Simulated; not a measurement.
# FeSi6: from a guess to a relaxed structure, part 2 of 2

The task: take a trial cell of FeSi6 to zero force and stress.

DFT PBE, scalar-relativistic, plane waves, PAW. The steps go on from the part before.

## Step 4: Full relaxation

The end of the coarse run is made exact in the group found at a tolerance of 0.06 Å and reduced to its primitive cell.

File input.yaml:

```yaml
crystal:
  lattice:
    - [5.7766947033, 0.0, 0.0]
    - [0.0, 5.7766947033, 0.0]
    - [0.0, 0.0, 5.7766947033]
  atoms:
    - { symbol: Fe, position: [0.0, 0.0, 0.0], spin: 4.13 }
    - { symbol: Si, position: [0.2000228725, 0.5, 0.5] }
    - { symbol: Si, position: [0.5, 0.2000228725, 0.5] }
    - { symbol: Si, position: [0.7999771275, 0.5, 0.5] }
    - { symbol: Si, position: [0.5, 0.7999771275, 0.5] }
    - { symbol: Si, position: [0.5, 0.5, 0.2000228725] }
    - { symbol: Si, position: [0.5, 0.5, 0.7999771275] }
basis:
  ecutwfc: 420
kpoints:
  mp_grid: { grid: [8, 8, 8] }
hamiltonian:
  xc: pbe
scf:
  occupations: { method: gaussian, width: 0.1 }
output:
  forces: true
  stress: true
  eigenvalues: true
  populations: true
magnetization:
  spin_polarized: true
relax:
  adjacent_minimum: "off"
  f_tol: 0.01
  max_steps: 80
  cell: { stress_tol: 0.05 }
```

On the command line:

```
$ dft run input.yaml --threads 1 --pin off --max-ram 2048MiB --backend cpu --events-out ev --progress --plain --runs-dir out
```

The log of the run:

```text
Warning: where an SCF of this run starts from atoms to list the orders of its open shells, Fe (site 0, from 0) starts with 4.00 μB on its 3d shell, in the place of the 4.13 μB that the deck gives it: its open shells can hold no more by Hund's first rule. To start from spheres of the given moment, type scf.initial_density.shell_occupations: []
Warning: RAYON_NUM_THREADS=1 ignored (pool sized by the plan → 1); use --threads N
Engine: dft, aarch64-unknown-linux-gnu
Pseudopotentials: kind: paw
Pseudopotential: Fe, paw, valence charge 16, recommended cutoff 420 eV (normal), Fe.paw
Pseudopotential: Si, paw, valence charge 4, recommended cutoff 420 eV (normal), Si.paw
Functional definition: PBE
  parameter kappa = 0.804
  parameter beta = 0.06672455060314922
  exchange = pbe_x(kappa = kappa, mu = beta*pi^2/3)
  correlation = pbe_c(beta = beta)
Crystal: 7 atoms, lattice volume = 192.769 Å³
Basis set: ecut = 420 eV, 3791 PW (Γ), exchange–correlation on 80×80×80 points (8 copies of the dense FFT grid, shifted against one another)
Bands: 30, of which v1, the nominal top of the filled ones, is band 20 counted from 1 (19 counted from 0)
Symmetry: 48 space group operations
Space group: Pm-3m (ITA 221), of the structure as read, at distance tolerance 5.8e-5 Å
Magnetic group: BNS 221.92 (UNI 1594), of the structure as read, at distance tolerance 5.8e-5 Å
k-points: 35 of 512
Non-local potential: Fe, projectors of the file, l = 0: 3, l = 1: 2, l = 2: 3, l = 3: 1
Non-local potential: Si, projectors of the file, l = 0: 2, l = 1: 2, l = 2: 2
PAW form: soft (Blöchl's): semilocal exchange-correlation on the pseudo side does not see the compensation charge
PAW one-centre angular grid: Fe, 590 points (default); XC on 64 Gauss nodes
PAW one-centre angular grid: Si, 110 points (default); XC on 64 Gauss nodes
Starting moments: Σ|m| = 4.13 μB on 1 of 7 sites
Initial wavefunctions: pseudopotential atomic-orbital guess
Functional: x = pbe(κ = 0.804, μ = 0.2195149727645171), c = pbe(β = 0.06672455060314922)
SCF iter   1: F=—  HF=-8286.975501 eV  |F-HF|=—  |Δ(HF+E_count)|=         —  Δρ=1.69e-2 (↑1.60e-2 ↓1.69e-2)  dr2=6.20e0  dr2_m=5.71e-2  M=4.168 μB ∫|m|=4.396 μB  β_m=0.30  ethr=3.10e-3  ⟨swp⟩=8.0  Hψ=11519  notcnv=0
Mixer restart at iter 1: flushing history
preconditioner: auto → Kerker (q_TF=auto, 2.099 Å⁻¹)  [metal: Δε(μ)=0.006 eV  Ē_g=6.670 eV  σ=0.100 eV  W_gap=0.03  n_scr=26 (ndim 8)  ℏωp=15.1 eV  f_vac=0.000  D(μ)=16.35/eV (n_scr^D=178)]
spin=Collinear: Kerker preconditioning applied to the charge; magnetization (m = ρ↑ − ρ↓) channel mixes plain (no charge-response kernel on spin).
SCF iter   2: F=—  HF=-8286.327821 eV  |F-HF|=—  |Δ(HF+E_count)|=   6.48e-1  Δρ=1.28e-2 (↑1.20e-2 ↓1.28e-2)  dr2=3.42e0  dr2_m=1.77e-2  M=3.995 μB ∫|m|=4.349 μB  β_m=0.65  ethr=3.10e-3  ⟨swp⟩=1.3  Hψ=2689  notcnv=0  defer=13
SCF iter   3: F=—  HF=-8285.690830 eV  |F-HF|=—  |Δ(HF+E_count)|=   6.37e-1  Δρ=6.48e-3 (↑6.48e-3 ↓5.41e-3)  dr2=6.75e-2  dr2_m=4.78e-2  M=3.494 μB ∫|m|=4.245 μB  β_m=0.80  ethr=3.10e-3  ⟨swp⟩=3.4  Hψ=4201  notcnv=0  defer=129
SCF iter   4: F=—  HF=-8285.705924 eV  |F-HF|=—  |Δ(HF+E_count)|=         —  Δρ=1.30e-2 (↑2.17e-3 ↓1.30e-2)  dr2=4.93e-1  dr2_m=5.61e-2  M=3.236 μB ∫|m|=4.109 μB  β_m=0.80  ethr=1.69e-4  ⟨swp⟩=2.1  Hψ=4380  notcnv=0  defer=145
Mixer restart at iter 4: flushing history
SCF iter   5: F=—  HF=-8285.803105 eV  |F-HF|=—  |Δ(HF+E_count)|=   9.72e-2  Δρ=1.64e-2 (↑1.18e-2 ↓1.64e-2)  dr2=1.24e0  dr2_m=1.89e-2  M=3.564 μB ∫|m|=4.395 μB  β_m=0.50  ethr=1.69e-4  ⟨swp⟩=3.1  Hψ=4803  notcnv=0  defer=162  recentre
SCF iter   6: F=—  HF=-8285.714721 eV  |F-HF|=—  |Δ(HF+E_count)|=   8.84e-2  Δρ=3.83e-3 (↑6.44e-4 ↓3.83e-3)  dr2=4.34e-2  dr2_m=6.54e-3  M=3.298 μB ∫|m|=4.226 μB  β_m=0.67  ethr=1.69e-4  ⟨swp⟩=2.9  Hψ=5067  notcnv=0  defer=143
SCF iter   7: F=—  HF=-8285.714193 eV  |F-HF|=—  |Δ(HF+E_count)|=   5.28e-4  Δρ=5.97e-4 (↑5.97e-4 ↓5.52e-4)  dr2=4.02e-3  dr2_m=3.23e-5  M=3.330 μB ∫|m|=4.286 μB  β_m=0.84  ethr=1.09e-4  ⟨swp⟩=2.0  Hψ=2951  notcnv=0  defer=155
SCF iter   8: F=—  HF=-8285.714932 eV  |F-HF|=—  |Δ(HF+E_count)|=   7.40e-4  Δρ=8.92e-5 (↑8.87e-5 ↓8.92e-5)  dr2=1.44e-4  dr2_m=1.87e-6  M=3.322 μB ∫|m|=4.289 μB  β_m=0.90  ethr=1.00e-5  ⟨swp⟩=2.5  Hψ=2998  notcnv=0  defer=155
SCF iter   9: F=—  HF=-8285.715089 eV  |F-HF|=—  |Δ(HF+E_count)|=   1.57e-4  Δρ=2.16e-4 (↑1.05e-4 ↓2.16e-4)  dr2=2.18e-4  dr2_m=7.94e-6  M=3.314 μB ∫|m|=4.286 μB  β_m=0.90  ethr=3.61e-7  ⟨swp⟩=2.1  Hψ=3081  notcnv=0  defer=155
SCF iter  10: F=—  HF=-8285.715115 eV  |F-HF|=—  |Δ(HF+E_count)|=   2.66e-5  Δρ=7.55e-5 (↑2.28e-5 ↓7.55e-5)  dr2=9.01e-6  dr2_m=3.80e-6  M=3.316 μB ∫|m|=4.290 μB  β_m=0.95  ethr=3.61e-7  ⟨swp⟩=2.0  Hψ=2661  notcnv=0  defer=156
SCF iter  11: F=—  HF=-8285.715164 eV  |F-HF|=—  |Δ(HF+E_count)|=   4.90e-5  Δρ=1.31e-5 (↑1.31e-5 ↓8.90e-6)  dr2=7.76e-7  dr2_m=1.60e-7  M=3.315 μB ∫|m|=4.289 μB  β_m=0.98  ethr=2.25e-8  ⟨swp⟩=2.0  Hψ=2743  notcnv=0  defer=156
SCF iter  12: F=—  HF=-8285.715165 eV  |F-HF|=—  |Δ(HF+E_count)|=   8.07e-7  Δρ=1.17e-5 (↑6.52e-6 ↓1.17e-5)  dr2=7.39e-7  dr2_m=2.12e-8  M=3.315 μB ∫|m|=4.289 μB  β_m=0.99  ethr=1.94e-9  ⟨swp⟩=2.1  Hψ=3250  notcnv=0  defer=156
SCF iter  13: F=—  HF=-8285.715165 eV  |F-HF|=—  |Δ(HF+E_count)|=   2.91e-8  Δρ=3.80e-6 (↑7.33e-7 ↓3.80e-6)  dr2=5.19e-8  dr2_m=5.06e-9  M=3.315 μB ∫|m|=4.290 μB  β_m=0.99  ethr=1.85e-9  ⟨swp⟩=2.0  Hψ=2473  notcnv=0  defer=156
SCF iter  14: F=—  HF=-8285.715165 eV  |F-HF|=—  |Δ(HF+E_count)|=   8.79e-9  Δρ=1.07e-6 (↑3.17e-7 ↓1.07e-6)  dr2=2.94e-9  dr2_m=4.26e-10  M=3.314 μB ∫|m|=4.290 μB  β_m=1.00  ethr=1.30e-10  ⟨swp⟩=2.0  Hψ=2454  notcnv=0  defer=156
SCF iter  15: F=-8285.715165 eV  HF=-8285.715165 eV  |F-HF|=1.42e-9  |Δ(HF+E_count)|=   1.34e-9  Δρ=8.24e-7 (↑7.81e-8 ↓8.24e-7)  dr2=1.61e-9  dr2_m=3.45e-10  M=3.314 μB ∫|m|=4.290 μB  ethr=7.36e-12  ⟨swp⟩=9.9  Hψ=8905  notcnv=0
SCF 1 converged in 15 iterations: F = -8285.715165 eV  dr2 = 1.61e-9
relax step   1: F+E_penalty+E_count = -8285.71516527 eV  Δ(F+E_penalty+E_count) = +0.000e0 eV  max|allowed force component| = 3.620e-1 eV/Å  Δτ_max = 0.0000 Å  P = +1.686 GPa  Ω = 192.769 Å³  (15 SCF iters, dr2 threshold 1.00e-7 eV, accepted)
[... 18 lines left out ...]
relax step   2: F+E_penalty+E_count = -8285.76653682 eV  Δ(F+E_penalty+E_count) = -5.137e-2 eV  max|allowed force component| = 2.366e-1 eV/Å  Δτ_max = 0.0093 Å  P = +0.935 GPa  Ω = 197.102 Å³  energy of the carried Pulay correction = -5.040e-4 eV  (9 SCF iters, dr2 threshold 7.00e-7 eV, accepted)
[... 15 lines left out ...]
relax step   3: F+E_penalty+E_count = -8285.79707543 eV  Δ(F+E_penalty+E_count) = -3.054e-2 eV  max|allowed force component| = 1.842e-4 eV/Å  Δτ_max = 0.0164 Å  P = +0.150 GPa  Ω = 203.001 Å³  energy of the carried Pulay correction = -1.172e-3 eV  (9 SCF iters, dr2 threshold 7.00e-7 eV, accepted)
[... 16 lines left out ...]
relax step   4: F+E_penalty+E_count = -8285.79741097 eV  Δ(F+E_penalty+E_count) = -3.355e-4 eV  max|allowed force component| = 7.059e-3 eV/Å  Δτ_max = 0.0007 Å  P = -0.006 GPa  Ω = 203.952 Å³  energy of the carried Pulay correction = -1.278e-3 eV  (10 SCF iters, dr2 threshold 5.63e-8 eV, accepted)
[... 19 lines left out ...]
relax step   5: F+E_penalty+E_count = -8285.79896755 eV  Δ(F+E_penalty+E_count) = -1.557e-3 eV  max|allowed force component| = 7.200e-3 eV/Å  Δτ_max = 0.0000 Å  P = +0.003 GPa  Ω = 203.952 Å³  stress off target by 3.37e-3 GPa  SCF on the basis re-selected at this cell (its energy is not comparable with the rows above)  (14 SCF iters)
basis re-selected at this cell: Δ(F+E_penalty+E_count) = -1.557e-3 eV, ΔP = +0.010 GPa vs the last step (what re-selecting the basis moved, of the pressure what is left beyond the Pulay correction that the steps carried, after the strain that the cell walked since its last selection, with what the two solves' SCF thresholds leave and, on support functions, any second-order correction that the steps lacked; it is no measure of the basis error at this ecutwfc). This SCF's stress stands 3.37e-3 GPa from its target on what of the cell is left free (relax.cell.stress_tol is 5.00e-2 GPa) and its largest allowed force component is 7.20e-3 eV/Å (relax.f_tol is 1.00e-2 eV/Å): within both
SCF converged after 14 iterations
Magnetization: 3.2173 μB (21.6086 up, 18.3914 down)
Absolute magnetization: 4.3421 μB (∫|ρ↑−ρ↓|, with the PAW one-centre terms)
Spin contamination: 0.5421 ħ² per cell (⟨S²⟩ above its minimum at these occupations)
Per-site moments (μB) at R_I (Å): [(3.768176850139919, 1.7873547661694722), (-0.02660310882852046, 0.993585066871787), (-0.02660310882852055, 0.993585066871787), (-0.0266031088285204, 0.993585066871787), (-0.026603108828520555, 0.993585066871787), (-0.02660310882852029, 0.993585066871787), (-0.026603108828520378, 0.993585066871787)]
Free energy (F): -8285.798968 eV
Harris-Foulkes:  -8285.798968 eV  (|F-HF|=3.64e-12)
Internal energy: -8285.722239 eV  (E = F + TS)
E sigma→0 (E₀):  -8285.760603 eV
Entropy (-TS):   -0.076729 eV (-10.961 meV/atom)
Fermi energy:    3.822032 eV
--- Per-component energies (eV) ---
  E_band       = -492.102177
  E_kinetic    = 574.723272
  E_local      = -4236.866431  (includes V_loc(G=0)·N_el)
  E_nonlocal   = 390.391670
  E_hartree    = 1761.977293
  E_xc         = -438.552031
  E_vxc        = -417.488924  (∫ρ·V_xc dr)
  E_paw        = -4449.476616  (= ΣΔE_a)
  E_vpaw       = -326.817218  (= ΣTr[D̂ρ^β])
  E_aug_tail   = 0.000965  (compensation charges beyond the density's cutoff)
  E_ewald      = -1887.920360
  E_smearing   = -0.076729  (= −TS)
  E_closure    = 0.000000  (closes the sum)
  Σ components = -8285.798968   (vs F -8285.798968, Δ=0.00e0)
--- Forces (eV/Å), atoms counted from 1 ---
  atom   1  Fe    -0.00000000    -0.00000000     0.00000000
  atom   2  Si     0.00720001    -0.00000000     0.00000000
  atom   3  Si    -0.00000000     0.00720001    -0.00000000
  atom   4  Si    -0.00720001     0.00000000    -0.00000000
  atom   5  Si     0.00000000    -0.00720001     0.00000000
  atom   6  Si    -0.00000000     0.00000000     0.00720001
  atom   7  Si     0.00000000    -0.00000000    -0.00720001
  max |Σ_I F_I| component: 5.32e-17 eV/Å
--- Stress (GPa, compression-positive) ---
        0.003373      -0.000000      -0.000000
       -0.000000       0.003373      -0.000000
       -0.000000      -0.000000       0.003373
  P = ⅓ Tr σ = 0.0034 GPa (0.034 kbar)
--- Band table (eV; the first three rows and the last of 70) ---
  k-point 0 ↑: bands = ["-85.4451", "-51.5157", "-51.5157", "-51.5157", "-9.2068", "-4.0282", "-4.0282", "-4.0282", "-3.6237", "-3.6237", "-2.2309", "0.5784", "0.5784", "0.9637", "0.9637", "0.9637", "1.4600", "1.4600", "1.4600", "2.7085", "3.7362", "3.7362", "3.7362", "4.4319", "4.4319", "4.4319", "7.0300", "7.0300", "7.6766", "7.6766"]
[... 3 lines left out ...]
--- Relaxed structure (4 steps of the walk, 4 accepted, 1 SCFs on fresh bases) ---
  F+E_penalty+E_count = -8285.79896755 eV   max|allowed force component| = 7.200e-3 eV/Å   (the final SCF, on the basis selected at the relaxed cell)
  cell:  # Å, volume = 203.9519 Å³
    - [5.886302465073501, 3.209883240645393e-34, -1.1555579666323413e-33]
    - [1.861732279574328e-33, 5.886302465073501, 3.851859888774472e-34]
    - [-8.987673073807101e-34, 3.851859888774472e-34, 5.886302465073501]
  atoms:
    - { symbol: Fe, position: [-5.576942313894422e-19, -4.021833399443101e-20, -4.558077852702175e-20] }
    - { symbol: Si, position: [0.2046013677938188, 0.49999999999999994, 0.49999999999999994] }
    - { symbol: Si, position: [0.49999999999999994, 0.2046013677938188, 0.49999999999999994] }
    - { symbol: Si, position: [0.7953986322061811, 0.49999999999999994, 0.49999999999999994] }
    - { symbol: Si, position: [0.49999999999999994, 0.7953986322061811, 0.49999999999999994] }
    - { symbol: Si, position: [0.49999999999999994, 0.49999999999999994, 0.2046013677938188] }
    - { symbol: Si, position: [0.49999999999999994, 0.49999999999999994, 0.7953986322061811] }
--- Löwdin populations: 7 sites ---
  site symbol       q [e]    m [muB]
     0     Fe     15.8539     3.8293
     1     Si      3.9237    -0.0939
     2     Si      3.9237    -0.0939
     3     Si      3.9237    -0.0939
     4     Si      3.9237    -0.0939
     5     Si      3.9237    -0.0939
     6     Si      3.9237    -0.0939
  spilling = 0.015100 (of n_electrons = 40.000000)
```

It took 2.4 min on 1 thread of Arm Neoverse V2, shared host; peak memory 0.64 GiB.

Step by step:

| step | energy from step 1 (eV/cell) | largest force component (eV/Å) | pressure (GPa) | volume (Å³) |
| --- | --- | --- | --- | --- |
| 1 | 0.0000 | 0.3620 | 1.69 | 192.77 |
| 2 | -0.0514 | 0.2366 | 0.93 | 197.10 |
| 3 | -0.0819 | 0.0002 | 0.15 | 203.00 |
| 4 | -0.0822 | 0.0071 | -0.01 | 203.95 |
| 5 | -0.0838 | 0.0072 | 0.00 | 203.95 |

Step 1 is the start. Step 5 repeats the geometry before it on a plane-wave basis chosen anew for that cell, so its energy need not be comparable with the rows above.

|  | before | after | change |
| --- | --- | --- | --- |
| a (Å) | 5.777 | 5.886 | +1.9 % |
| b (Å) | 5.777 | 5.886 | +1.9 % |
| c (Å) | 5.777 | 5.886 | +1.9 % |
| volume (Å³/atom) | 27.54 | 29.14 | +5.8 % |
| shortest distance (Å) | 2.311 | 2.409 | +4.2 % |
| space group (0.01 Å) | Pm-3m | Pm-3m | same |

The run keeps the 48 symmetry operations of the start, so it could not have lowered the symmetry.

By site:

```
atom  moment in the atom's sphere (μB)  Löwdin electrons
 Fe1                              3.77             15.85
 Si2                             -0.03              3.92
 Si3                             -0.03              3.92
 Si4                             -0.03              3.92
 Si5                             -0.03              3.92
 Si6                             -0.03              3.92
 Si7                             -0.03              3.92
```

The Löwdin counts miss 0.60 of the 40 electrons, which the atomic orbitals do not span, so they are no charges.

## Step 5: What came out

What follows sums up all 2 parts. Changes of volume or cell count from the first structure of part 1.

```
                              quantity                                                                      value
symmetry at the end (tolerance 0.05 Å)                                                space group Pm-3m (No. 221)
                     conventional cell  a = 5.886 Å, b = 5.886 Å, c = 5.886 Å, α = 90.00°, β = 90.00°, γ = 90.00°
                                volume                                                              29.14 Å³/atom
              energy over the elements                                                              +1.37 eV/atom
                       gap on the mesh                                                               none (metal)
                          total moment                                                               3.22 μB/cell
```

**Reading.** The space group Pm-3m (No. 221) is kept, and the volume per atom grows by 73.7 % from the first guess. With a positive formation energy it can't be a ground state. No finished test with a distortion of lower symmetry is shown, so the end may be a saddle point. Other magnetic orders were not searched.
